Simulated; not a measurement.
**C6H12O2: geometry at several levels**

The task, for C6H12O2: geometry at several levels.

Program: an electronic-structure code. Level of theory: the levels named in each step. These are calculated values, not measurements.

## Step 1: The system as given

Bond lengths (14 of 20 bonds, heavy atoms first): O1–C2 1.415 Å, C2–C3 1.528 Å, C3–C4 1.526 Å, C4–C5 1.526 Å, C5–C6 1.525 Å, C2–C7 1.538 Å, C6–C7 1.527 Å, C7–O8 1.409 Å, O1–H9 0.965 Å, C2–H10 1.096 Å, C3–H11 1.092 Å, C3–H12 1.095 Å, C4–H13 1.091 Å, C4–H14 1.092 Å. Angles (14 of 38 angles, heavy atoms first): O1–C2–C3 112.9°, O1–C2–C7 110.1°, C3–C2–C7 110.4°, C2–C3–C4 110.4°, C3–C4–C5 110.6°, C4–C5–C6 110.6°, C5–C6–C7 110.6°, C2–C7–C6 110.4°, C2–C7–O8 110.3°, C6–C7–O8 109.7°, O1–C2–H10 104.5°, C3–C2–H10 110.1°, C7–C2–H10 108.7°, C2–O1–H9 108.6°.

As a file:

```xyz
20

O     0.5532   -2.1105    0.5276
C     0.1083   -0.7678    0.5623
C    -1.4112   -0.6433    0.4644
C    -1.8311    0.8221    0.5315
C    -1.1603    1.6233   -0.5810
C     0.3570    1.5051   -0.4879
C     0.7859    0.0414   -0.5559
O     2.1874   -0.0480   -0.4441
H     0.1994   -2.5309   -0.2654
H     0.4560   -0.3889    1.5297
H    -1.8720   -1.2117    1.2745
H    -1.7425   -1.0761   -0.4848
H    -2.9163    0.8963    0.4413
H    -1.5436    1.2354    1.5003
H    -1.4945    1.2466   -1.5505
H    -1.4527    2.6722   -0.5112
H     0.8391    2.0501   -1.2999
H     0.7125    1.9255    0.4543
H     0.4727   -0.3834   -1.5295
H     2.3902   -0.9249   -0.0903
```

## Step 2: A rough first relaxation, PBE-D4/def2-SVP

Contents of input.yaml:

```yaml
crystal:
  periodic: [false, false, false]
  atoms:
    - { symbol: O, position_ang: [0.5532, -2.1105, 0.52765] }
    - { symbol: C, position_ang: [0.10831, -0.76776, 0.56231] }
    - { symbol: C, position_ang: [-1.41119, -0.64332, 0.46438] }
    - { symbol: C, position_ang: [-1.83107, 0.82212, 0.53151] }
    - { symbol: C, position_ang: [-1.16029, 1.6233, -0.58096] }
    - { symbol: C, position_ang: [0.35703, 1.50507, -0.4879] }
    - { symbol: C, position_ang: [0.78593, 0.04136, -0.55594] }
    - { symbol: O, position_ang: [2.1874, -0.04801, -0.44415] }
    - { symbol: H, position_ang: [0.19943, -2.53093, -0.26543] }
    - { symbol: H, position_ang: [0.45595, -0.38892, 1.52972] }
    - { symbol: H, position_ang: [-1.87202, -1.21171, 1.27447] }
    - { symbol: H, position_ang: [-1.74245, -1.07611, -0.48484] }
    - { symbol: H, position_ang: [-2.91626, 0.89631, 0.44134] }
    - { symbol: H, position_ang: [-1.54363, 1.23539, 1.50027] }
    - { symbol: H, position_ang: [-1.49445, 1.2466, -1.55051] }
    - { symbol: H, position_ang: [-1.45268, 2.67217, -0.51121] }
    - { symbol: H, position_ang: [0.83908, 2.05008, -1.29993] }
    - { symbol: H, position_ang: [0.71253, 1.92547, 0.45427] }
    - { symbol: H, position_ang: [0.4727, -0.38341, -1.52946] }
    - { symbol: H, position_ang: [2.39024, -0.92491, -0.09034] }
basis:
  gaussian: { orbitals: def2-SVP }
hamiltonian:
  xc: pbe
  dispersion: d4
relax:
  f_tol: 0.03
  max_steps: 200
```

The run is started by

```sh
$ dft run input.yaml --threads 4 --pin off --max-ram 10240MiB --backend cpu --events-out ev --progress --plain --runs-dir out
```

Output:

```text
Warning: RAYON_NUM_THREADS=4 ignored (pool sized by the plan → 4); use --threads N
The last accepted step is kept in <dir> (removed where the run ends without a failure and the disk answers)
Engine: dft, x86_64-unknown-linux-gnu
Functional definition: PBE
  parameter kappa = 0.804
  parameter beta = 0.06672455060314922
  exchange = pbe_x(kappa = kappa, mu = beta*pi^2/3)
  correlation = pbe_c(beta = beta)
1930 factors; their error is unknown
mean field evaluation 1: about -10474.4896 eV, gradient 8.4e1 eV
mean field evaluation 2: about -10450.1512 eV, gradient 1.3e2 eV
mean field evaluation 4: about -10491.2936 eV, gradient 3.1e0 eV
mean field evaluation 8: about -10491.3125 eV, gradient 3.6e-1 eV
mean field evaluation 16: about -10491.2104 eV, gradient 1.0e-3 eV
mean field -10491.21043368 eV, -385.5448722399 hartree, gradient 4.2e-5 eV, S^2 0.000000; 0 other end points of the search recorded, 0 dependent functions left out
the calculation of the forces begins
reference -10491.21046987 eV, -385.5448735700 hartree; 32, 32 occupied and 140, 140 virtual orbitals, 1930 factors
relax step   1: F+E_penalty+E_count = -10491.69638500 eV  Δ(F+E_penalty+E_count) = +0.000e0 eV  max|allowed force component| = 8.833e-1 eV/Å  Δτ_max = 0.0000 Å  (31 SCF iters, accepted)
these checks for a lower state are left out or cut short: starts, cluster_reference, orbital_swaps, neighbouring_geometries, increment
1930 factors; their error is unknown
mean field -10491.31386894 eV, -385.5486734156 hartree, gradient 1.1e-5 eV, S^2 0.000000; 0 other end points of the search recorded, 0 dependent functions left out
the calculation of the forces begins
reference -10491.31390553 eV, -385.5486747603 hartree; 32, 32 occupied and 140, 140 virtual orbitals, 1930 factors
relax step   2: F+E_penalty+E_count = -10491.79652485 eV  Δ(F+E_penalty+E_count) = -1.001e-1 eV  max|allowed force component| = 2.179e-1 eV/Å  Δτ_max = 0.0645 Å  (30 SCF iters, accepted)
these checks for a lower state are left out or cut short: starts, cluster_reference, orbital_swaps, neighbouring_geometries, increment
1930 factors; their error is unknown
mean field evaluation 32: about -10491.3268 eV, gradient 3.3e-4 eV
mean field -10491.32676991 eV, -385.5491475174 hartree, gradient 1.1e-5 eV, S^2 0.000000; 0 other end points of the search recorded, 0 dependent functions left out
the calculation of the forces begins
reference -10491.32680652 eV, -385.5491488629 hartree; 32, 32 occupied and 140, 140 virtual orbitals, 1930 factors
relax step   3: F+E_penalty+E_count = -10491.80921852 eV  Δ(F+E_penalty+E_count) = -1.269e-2 eV  max|allowed force component| = 1.025e-1 eV/Å  Δτ_max = 0.0405 Å  (32 SCF iters, accepted)
these checks for a lower state are left out or cut short: starts, cluster_reference, orbital_swaps, neighbouring_geometries, increment
1930 factors; their error is unknown
mean field -10491.32785899 eV, -385.5491875404 hartree, gradient 1.1e-5 eV, S^2 0.000000; 0 other end points of the search recorded, 0 dependent functions left out
the calculation of the forces begins
reference -10491.32789559 eV, -385.5491888856 hartree; 32, 32 occupied and 140, 140 virtual orbitals, 1930 factors
relax step   4: F+E_penalty+E_count = -10491.81024584 eV  Δ(F+E_penalty+E_count) = -1.027e-3 eV  max|allowed force component| = 5.631e-2 eV/Å  Δτ_max = 0.0070 Å  (31 SCF iters, accepted)
these checks for a lower state are left out or cut short: starts, cluster_reference, orbital_swaps, neighbouring_geometries, increment
1930 factors; their error is unknown
mean field -10491.32796621 eV, -385.5491914806 hartree, gradient 1.1e-5 eV, S^2 0.000000; 0 other end points of the search recorded, 0 dependent functions left out
the calculation of the forces begins
reference -10491.32800279 eV, -385.5491928251 hartree; 32, 32 occupied and 140, 140 virtual orbitals, 1930 factors
relax step   5: F+E_penalty+E_count = -10491.81050132 eV  Δ(F+E_penalty+E_count) = -2.555e-4 eV  max|allowed force component| = 1.321e-2 eV/Å  Δτ_max = 0.0082 Å  (30 SCF iters, accepted)
1930 factors; their error is unknown
mean field evaluation 64: about -10491.3280 eV, gradient 7.6e-2 eV
mean field -10491.32796621 eV, -385.5491914806 hartree, gradient 2.4e-5 eV, S^2 0.000000; 1 other end points of the search recorded, 0 dependent functions left out
the calculation of the forces begins
reference -10491.32800279 eV, -385.5491928251 hartree; 32, 32 occupied and 140, 140 virtual orbitals, 1930 factors
Total energy: -10491.81053790 eV, -385.5669256633 hartree
Atom 0 at     0.601271    -2.110367     0.544769 Å, force    -0.007299    -0.002001     0.002991 eV/Å
Atom 1 at     0.114189    -0.765880     0.563265 Å, force     0.013207    -0.006669    -0.002430 eV/Å
Atom 2 at    -1.407980    -0.657191     0.479041 Å, force    -0.009523    -0.003487     0.000872 eV/Å
Atom 3 at    -1.854021     0.812819     0.512803 Å, force     0.001841     0.001303    -0.001610 eV/Å
Atom 4 at    -1.153633     1.643512    -0.574207 Å, force     0.000317    -0.002707    -0.000536 eV/Å
Atom 5 at     0.372840     1.512607    -0.491703 Å, force     0.000507     0.009054    -0.000579 eV/Å
Atom 6 at     0.799464     0.047421    -0.544966 Å, force     0.006620    -0.004165    -0.002407 eV/Å
Atom 7 at     2.201799    -0.062400    -0.432821 Å, force     0.004167    -0.007509     0.004805 eV/Å
Atom 8 at     0.221507    -2.534255    -0.250142 Å, force     0.001371     0.002413     0.001897 eV/Å
Atom 9 at     0.462972    -0.353915     1.536795 Å, force    -0.000872     0.001760     0.003475 eV/Å
Atom 10 at    -1.868377    -1.241386     1.302547 Å, force    -0.001605    -0.000342    -0.000336 eV/Å
Atom 11 at    -1.746659    -1.126913    -0.474569 Å, force     0.002408     0.001924     0.001453 eV/Å
Atom 12 at    -2.956565     0.881726     0.405952 Å, force    -0.000047    -0.001243    -0.000487 eV/Å
Atom 13 at    -1.611932     1.239978     1.511551 Å, force     0.000907    -0.000159     0.000525 eV/Å
Atom 14 at    -1.498649     1.299209    -1.575163 Å, force    -0.000789    -0.000074    -0.000315 eV/Å
Atom 15 at    -1.452015     2.709431    -0.495550 Å, force    -0.000350    -0.000072     0.000142 eV/Å
Atom 16 at     0.873436     2.070273    -1.309873 Å, force    -0.000475     0.003226    -0.000424 eV/Å
Atom 17 at     0.750278     1.943970     0.461725 Å, force    -0.001341    -0.001131    -0.000422 eV/Å
Atom 18 at     0.441488    -0.383078    -1.523992 Å, force    -0.003095     0.001045    -0.000225 eV/Å
Atom 19 at     2.348347    -0.993272    -0.160210 Å, force    -0.005949     0.008834    -0.006388 eV/Å
Dipole moment:    -0.435314    -0.101541    -0.116994 e Å
```

Wall time 52 s (4 threads of Intel Xeon at 2.50GHz (Skylake/Cascade Lake), shared host); peak memory 0.27 GiB.

The steps of the relaxation:

| step | energy from step 1 (eV) | largest force component (eV/Å) |
| --- | --- | --- |
| 1 | 0.0000 | 0.8833 |
| 2 | -0.1001 | 0.2179 |
| 3 | -0.1128 | 0.1025 |
| 4 | -0.1139 | 0.0563 |
| 5 | -0.1141 | 0.0132 |

Step 1 is the start.

Before: Bond lengths (14 of 20 bonds, heavy atoms first): O1–C2 1.415 Å, C2–C3 1.528 Å, C3–C4 1.526 Å, C4–C5 1.526 Å, C5–C6 1.525 Å, C2–C7 1.538 Å, C6–C7 1.527 Å, C7–O8 1.409 Å, O1–H9 0.965 Å, C2–H10 1.096 Å, C3–H11 1.092 Å, C3–H12 1.095 Å, C4–H13 1.091 Å, C4–H14 1.092 Å. Angles (14 of 38 angles, heavy atoms first): O1–C2–C3 112.9°, O1–C2–C7 110.1°, C3–C2–C7 110.4°, C2–C3–C4 110.4°, C3–C4–C5 110.6°, C4–C5–C6 110.6°, C5–C6–C7 110.6°, C2–C7–C6 110.4°, C2–C7–O8 110.3°, C6–C7–O8 109.7°, O1–C2–H10 104.5°, C3–C2–H10 110.1°, C7–C2–H10 108.7°, C2–O1–H9 108.6°.

After: Bond lengths (14 of 20 bonds, heavy atoms first): O1–C2 1.430 Å, C2–C3 1.528 Å, C3–C4 1.537 Å, C4–C5 1.537 Å, C5–C6 1.534 Å, C2–C7 1.536 Å, C6–C7 1.527 Å, C7–O8 1.411 Å, O1–H9 0.978 Å, C2–H10 1.113 Å, C3–H11 1.110 Å, C3–H12 1.116 Å, C4–H13 1.110 Å, C4–H14 1.113 Å. Angles (14 of 38 angles, heavy atoms first): O1–C2–C3 113.9°, O1–C2–C7 109.7°, C3–C2–C7 111.5°, C2–C3–C4 110.9°, C3–C4–C5 111.7°, C4–C5–C6 111.7°, C5–C6–C7 111.0°, C2–C7–C6 111.0°, C2–C7–O8 110.2°, C6–C7–O8 110.5°, O1–C2–H10 104.6°, C3–C2–H10 109.5°, C7–C2–H10 107.2°, C2–O1–H9 106.6°.

## Step 3: Relaxation, HF/STO-3G

Contents of input.yaml:

```yaml
crystal:
  periodic: [false, false, false]
  atoms:
    - { symbol: O, position_ang: [0.60127073, -2.11036741, 0.54476901] }
    - { symbol: C, position_ang: [0.11418915, -0.76588044, 0.56326502] }
    - { symbol: C, position_ang: [-1.40797952, -0.65719114, 0.47904132] }
    - { symbol: C, position_ang: [-1.85402112, 0.81281899, 0.51280316] }
    - { symbol: C, position_ang: [-1.15363257, 1.6435125, -0.57420735] }
    - { symbol: C, position_ang: [0.37284028, 1.51260698, -0.49170324] }
    - { symbol: C, position_ang: [0.79946366, 0.04742148, -0.54496591] }
    - { symbol: O, position_ang: [2.20179863, -0.06239977, -0.43282147] }
    - { symbol: H, position_ang: [0.22150708, -2.53425509, -0.25014247] }
    - { symbol: H, position_ang: [0.46297211, -0.35391481, 1.53679488] }
    - { symbol: H, position_ang: [-1.86837695, -1.24138643, 1.3025472] }
    - { symbol: H, position_ang: [-1.74665892, -1.12691346, -0.47456927] }
    - { symbol: H, position_ang: [-2.9565654, 0.88172647, 0.4059515] }
    - { symbol: H, position_ang: [-1.61193188, 1.23997814, 1.51155078] }
    - { symbol: H, position_ang: [-1.49864902, 1.29920936, -1.57516347] }
    - { symbol: H, position_ang: [-1.45201471, 2.70943126, -0.49554968] }
    - { symbol: H, position_ang: [0.87343577, 2.0702735, -1.30987279] }
    - { symbol: H, position_ang: [0.75027806, 1.94397003, 0.46172516] }
    - { symbol: H, position_ang: [0.44148801, -0.38307842, -1.52399207] }
    - { symbol: H, position_ang: [2.34834661, -0.99327176, -0.16021032] }
basis:
  gaussian: { orbitals: STO-3G }
hamiltonian:
  xc: hf
relax:
  f_tol: 0.004
  max_steps: 150
```

The run is started by

```sh
$ dft run input.yaml --threads 4 --pin off --max-ram 10240MiB --backend cpu --events-out ev --progress --plain --runs-dir out
```

Output, shortened:

```text
Warning: RAYON_NUM_THREADS=4 ignored (pool sized by the plan → 4); use --threads N
[...]
Functional definition: HF
[...]
824 factors; integrals over basis functions are off by at most 1.3e-5 eV
[...]
mean field -10316.86410824 eV, -379.1377629562 hartree, gradient 1.2e-5 eV, S^2 0.000000; 0 other end points of the search recorded, 0 dependent functions left out
[...]
reference -10316.86410824 eV, -379.1377629562 hartree; 32, 32 occupied and 20, 20 virtual orbitals, 824 factors
relax step   1: F+E_penalty+E_count = -10316.86410824 eV  Δ(F+E_penalty+E_count) = +0.000e0 eV  max|allowed force component| = 1.832e0 eV/Å  Δτ_max = 0.0000 Å  (25 SCF iters, accepted)
[...]
relax step   7: F+E_penalty+E_count = -10317.06029964 eV  Δ(F+E_penalty+E_count) = -1.028e-5 eV  max|allowed force component| = 4.601e-3 eV/Å  Δτ_max = 0.0029 Å  (25 SCF iters, accepted)
[...]
Atom 10 at    -1.885536    -1.213427     1.296186 Å, force     0.000044    -0.000075    -0.000079 eV/Å
Atom 11 at    -1.757306    -1.114212    -0.453004 Å, force    -0.000126     0.000078     0.000064 eV/Å
Atom 12 at    -2.939353     0.883101     0.403543 Å, force    -0.000025     0.000134     0.000030 eV/Å
Atom 13 at    -1.613514     1.235854     1.496700 Å, force    -0.000047     0.000014     0.000003 eV/Å
Atom 14 at    -1.496587     1.297585    -1.556305 Å, force    -0.000050     0.000045     0.000049 eV/Å
Atom 15 at    -1.450251     2.689965    -0.491082 Å, force    -0.000009     0.000061    -0.000054 eV/Å
Atom 16 at     0.841517     2.065168    -1.310876 Å, force    -0.000054    -0.000016    -0.000047 eV/Å
Atom 17 at     0.729315     1.958479     0.437779 Å, force     0.000097    -0.000108    -0.000098 eV/Å
Atom 18 at     0.499437    -0.384146    -1.513929 Å, force     0.000013     0.000081     0.000013 eV/Å
Atom 19 at     2.401572    -0.986276    -0.210986 Å, force    -0.000575     0.000798    -0.000252 eV/Å
Dipole moment:    -0.424912    -0.062535    -0.147353 e Å
```

Run time: 30 s. Hardware: 4 threads of Intel Xeon at 2.50GHz (Skylake/Cascade Lake), shared host; peak memory 0.14 GiB.

Step by step:

```
step  E - E(step 1) (eV)  largest force component (eV/Å)
   1              0.0000                          1.8321
   2             -0.1908                          0.3209
   3             -0.1949                          0.0664
   4             -0.1959                          0.0252
   5             -0.1961                          0.0345
   6             -0.1962                          0.0074
   7             -0.1962                          0.0046
   8             -0.1962                          0.0014
```

Step 1 is the start.

Before: Bond lengths (14 of 20 bonds, heavy atoms first): O1–C2 1.430 Å, C2–C3 1.528 Å, C3–C4 1.537 Å, C4–C5 1.537 Å, C5–C6 1.534 Å, C2–C7 1.536 Å, C6–C7 1.527 Å, C7–O8 1.411 Å, O1–H9 0.978 Å, C2–H10 1.113 Å, C3–H11 1.110 Å, C3–H12 1.116 Å, C4–H13 1.110 Å, C4–H14 1.113 Å. Angles (14 of 38 angles, heavy atoms first): O1–C2–C3 113.9°, O1–C2–C7 109.7°, C3–C2–C7 111.5°, C2–C3–C4 110.9°, C3–C4–C5 111.7°, C4–C5–C6 111.7°, C5–C6–C7 111.0°, C2–C7–C6 111.0°, C2–C7–O8 110.2°, C6–C7–O8 110.5°, O1–C2–H10 104.6°, C3–C2–H10 109.5°, C7–C2–H10 107.2°, C2–O1–H9 106.6°.

After: Bond lengths (14 of 20 bonds, heavy atoms first): O1–C2 1.437 Å, C2–C3 1.550 Å, C3–C4 1.544 Å, C4–C5 1.544 Å, C5–C6 1.544 Å, C2–C7 1.562 Å, C6–C7 1.547 Å, C7–O8 1.434 Å, O1–H9 0.991 Å, C2–H10 1.095 Å, C3–H11 1.088 Å, C3–H12 1.089 Å, C4–H13 1.088 Å, C4–H14 1.088 Å. Angles (14 of 38 angles, heavy atoms first): O1–C2–C3 113.5°, O1–C2–C7 109.8°, C3–C2–C7 110.7°, C2–C3–C4 110.8°, C3–C4–C5 111.5°, C4–C5–C6 111.5°, C5–C6–C7 111.0°, C2–C7–C6 110.6°, C2–C7–O8 110.6°, C6–C7–O8 109.0°, O1–C2–H10 105.6°, C3–C2–H10 109.0°, C7–C2–H10 108.0°, C2–O1–H9 104.3°.

## Step 4: Relaxation, HF/6-31G*

input.yaml: that of step 3 with these lines changed.

```diff
@@ -24,3 +24,3 @@
 basis:
-  gaussian: { orbitals: STO-3G }
+  gaussian: { orbitals: "6-31G*" }
 hamiltonian:
```

The run is started by

```sh
$ dft run input.yaml --threads 4 --pin off --max-ram 10240MiB --backend cpu --events-out ev --progress --plain --runs-dir out
```

Output, shortened:

```text
Warning: RAYON_NUM_THREADS=4 ignored (pool sized by the plan → 4); use --threads N
[...]
[... 1 set-up line as earlier in the session ...]
[...]
1684 factors; integrals over basis functions are off by at most 3.9e-4 eV
[...]
mean field -10446.64825919 eV, -383.9072425328 hartree, gradient 2.0e-5 eV, S^2 0.000000; 0 other end points of the search recorded, 0 dependent functions left out
[...]
reference -10446.64825919 eV, -383.9072425328 hartree; 32, 32 occupied and 112, 112 virtual orbitals, 1684 factors
relax step   1: F+E_penalty+E_count = -10446.64825919 eV  Δ(F+E_penalty+E_count) = +0.000e0 eV  max|allowed force component| = 1.579e0 eV/Å  Δτ_max = 0.0000 Å  (33 SCF iters, accepted)
[...]
relax step   6: F+E_penalty+E_count = -10446.85540836 eV  Δ(F+E_penalty+E_count) = -2.107e-5 eV  max|allowed force component| = 7.380e-3 eV/Å  Δτ_max = 0.0086 Å  (25 SCF iters, accepted)
[...]
Atom 10 at    -1.852777    -1.214415     1.291741 Å, force     0.000667    -0.000208    -0.000641 eV/Å
Atom 11 at    -1.749466    -1.109911    -0.449722 Å, force     0.000186    -0.000272    -0.000161 eV/Å
Atom 12 at    -2.929062     0.876324     0.403586 Å, force    -0.000043     0.000702     0.000369 eV/Å
Atom 13 at    -1.613976     1.236988     1.489059 Å, force    -0.000059     0.000269    -0.000087 eV/Å
Atom 14 at    -1.495199     1.298420    -1.553493 Å, force    -0.000183     0.000092     0.000007 eV/Å
Atom 15 at    -1.439426     2.681135    -0.494978 Å, force     0.000257     0.000154    -0.000346 eV/Å
Atom 16 at     0.853670     2.040565    -1.296707 Å, force    -0.000054    -0.000663     0.000068 eV/Å
Atom 17 at     0.730492     1.935354     0.439743 Å, force     0.000375    -0.000231    -0.000187 eV/Å
Atom 18 at     0.502324    -0.382396    -1.499490 Å, force     0.000416    -0.000202    -0.000145 eV/Å
Atom 19 at     2.423935    -0.923470    -0.215489 Å, force     0.000285    -0.000553    -0.000152 eV/Å
Dipole moment:    -0.506437    -0.090204    -0.166348 e Å
```

Wall time 74 s (4 threads of Intel Xeon at 2.50GHz (Skylake/Cascade Lake), shared host); peak memory 0.44 GiB.

Relaxation path:

| step | E - E(step 1) (eV) | largest force component (eV/Å) |
| --- | --- | --- |
| 1 | 0.0000 | 1.5785 |
| 2 | -0.1870 | 0.5069 |
| 3 | -0.2044 | 0.1552 |
| 4 | -0.2069 | 0.0582 |
| 5 | -0.2071 | 0.0096 |
| 6 | -0.2071 | 0.0074 |
| 7 | -0.2072 | 0.0038 |

Step 1 is the start.

Before: Bond lengths (14 of 20 bonds, heavy atoms first): O1–C2 1.430 Å, C2–C3 1.528 Å, C3–C4 1.537 Å, C4–C5 1.537 Å, C5–C6 1.534 Å, C2–C7 1.536 Å, C6–C7 1.527 Å, C7–O8 1.411 Å, O1–H9 0.978 Å, C2–H10 1.113 Å, C3–H11 1.110 Å, C3–H12 1.116 Å, C4–H13 1.110 Å, C4–H14 1.113 Å. Angles (14 of 38 angles, heavy atoms first): O1–C2–C3 113.9°, O1–C2–C7 109.7°, C3–C2–C7 111.5°, C2–C3–C4 110.9°, C3–C4–C5 111.7°, C4–C5–C6 111.7°, C5–C6–C7 111.0°, C2–C7–C6 111.0°, C2–C7–O8 110.2°, C6–C7–O8 110.5°, O1–C2–H10 104.6°, C3–C2–H10 109.5°, C7–C2–H10 107.2°, C2–O1–H9 106.6°.

After: Bond lengths (14 of 20 bonds, heavy atoms first): O1–C2 1.412 Å, C2–C3 1.525 Å, C3–C4 1.533 Å, C4–C5 1.532 Å, C5–C6 1.532 Å, C2–C7 1.525 Å, C6–C7 1.523 Å, C7–O8 1.399 Å, O1–H9 0.949 Å, C2–H10 1.084 Å, C3–H11 1.085 Å, C3–H12 1.091 Å, C4–H13 1.086 Å, C4–H14 1.088 Å. Angles (14 of 38 angles, heavy atoms first): O1–C2–C3 112.5°, O1–C2–C7 110.0°, C3–C2–C7 111.6°, C2–C3–C4 111.2°, C3–C4–C5 111.4°, C4–C5–C6 111.4°, C5–C6–C7 111.3°, C2–C7–C6 111.2°, C2–C7–O8 110.6°, C6–C7–O8 108.7°, O1–C2–H10 104.8°, C3–C2–H10 109.6°, C7–C2–H10 107.9°, C2–O1–H9 109.4°.

(Continued in part 2 of 2.)
